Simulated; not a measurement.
# GeNH3 (singlet): wave-function methods side by side at distance Ge1–H4 = 4.203 Å, cc-pVDZ

One table from this session's results is given with a row withheld; the runs are named, their logs left out.

The runs use an electronic-structure code, Gaussian basis; cc-pVDZ, core rule «outside noble gas», up to 15 orbitals frozen.

The runs, in order: UHF; CCSD(T) on RHF; CCSD(T) on UHF; BCCD(T) on RHF; CISD; CCSDT(Q) on RHF; CCSDT(Q) on UHF; CASSCF and MRCISD+Q, 2 electrons in 2 orbitals; CASSCF and NEVPT2, 2 electrons in 2 orbitals.

16 further runs of the same task are left out: 1 for a mislabelled method, 11 that didn't finish, 4 set aside as unsound or not needed.

## The geometry

The geometry derives from a PBE0/def2-TZVP stationary point (not a proven minimum). One bond is set to the value named and the two fragments are kept rigid. No spin-orbit coupling is included. The filled d shell of Ge may be among the frozen orbitals whatever the setting's name suggests; the logs give the count.

5 atoms, charge 0, spin multiplicity 1.

Atoms are counted from 1 here; the program's logs count them from 0.

Bond lengths: Ge1–N2 1.703 Å, Ge1–H3 1.543 Å, N2–H5 1.020 Å. Angles: N2–Ge1–H3 128.8°, Ge1–N2–H5 110.9°.

The first run:

The input, in.yaml:

```yaml
crystal:
  periodic: [false, false, false]
  atoms:
    - {symbol: Ge, position_ang: [0.000000, 0.038873, 0.254068]}
    - {symbol: N, position_ang: [0.000000, -0.103151, -1.443449]}
    - {symbol: H, position_ang: [0.000000, 1.317957, 1.116358]}
    - {symbol: H, position_ang: [0.000000, -3.501962, 2.518509]}
    - {symbol: H, position_ang: [0.000000, 0.815895, -1.886279]}
basis:
  gaussian: {orbitals: cc-pVDZ}
magnetization: {spin_polarized: true, initial_magnetization: 0}
hamiltonian: {xc: hf}
output: {orbitals: {seedname: orbitals}}
```

The run is started by

```bash
$ dft run in.yaml --threads 1 --pin off --events-out ev --progress --plain --max-ram 2393MiB
```

Among the steps run: UHF; CCSD(T) on RHF; CCSD(T) on UHF; BCCD(T) on RHF; CISD; CCSDT(Q) on RHF; CCSDT(Q) on UHF; CASSCF and MRCISD+Q, 2 electrons in 2 orbitals; CASSCF and NEVPT2, 2 electrons in 2 orbitals.

One of the session's tables, all rows but one given; the rest of the session is left out.

```
       method  from RCCSDT(Q) (meV)
          RHF              +11819.9
         RMP2               +2374.4
         UMP2               +1393.8
        RCCSD                +831.7
        UCCSD                +438.9
     RCCSD(T)                -148.5
     UCCSD(T)                +124.7
      BCCD(T)                -118.1
       RCCSDT                 +85.9
       UCCSDT                 +63.7
    RCCSDT(Q)                     0
    UCCSDT(Q)                  +8.7
  CASSCF pair               +7933.3
  NEVPT2 pair                +863.6
  MRCISD pair                     ?
MRCISD+Q pair                +246.2
```

Q: Estimate the row for MRCISD pair from the others.

The run gave: from RCCSDT(Q) (meV): +1055.4. In the column «from RCCSDT(Q) (meV)» it lies between NEVPT2 pair (+863.6) and UMP2 (+1393.8).

Not comparable, so not listed: CISD (they don't share determinant, frozen orbitals or solution with the rows shown, or repeat one).

Caveats from the session: The determinant is far from a pure spin state, so its energy mixes those of several spin states (harmless only where they are near-degenerate, as at dissociation). The report flags that the cluster equations may have other roots. Left out of the table: UHF (another determinant or state than the rows shown). The program flags RCCSD(T), UCCSD(T), BCCD(T), RCCSDT(Q), UCCSDT(Q) as in doubt, so the zero of the table is itself unsure. Warnings: restricted reference is unstable; spin contamination; coupled cluster took another determinant than the lowest; large T1 diagnostic. Restricted and unrestricted rows rest on different reference determinants; where their highest levels disagree by more than a few hundredths of an eV, they describe different states and don't form one ladder. Warnings in the runs' records: large orbital response.

Timing: 9 timed runs behind this (inputs of 5 atoms) needed 1.4 to 77 s of wall time each (median 5.5 s), on one thread of Arm Neoverse V2. For example: BCCD(T)/cc-pVDZ, 5.5 s; CCSD(T)/cc-pVDZ (2 runs), 6 to 26 s each; CCSDT(Q)/cc-pVDZ (2 runs), 20 to 77 s each. Each time covers all that its run computed. The hosts were shared, so the times are rough. The program was a development build.
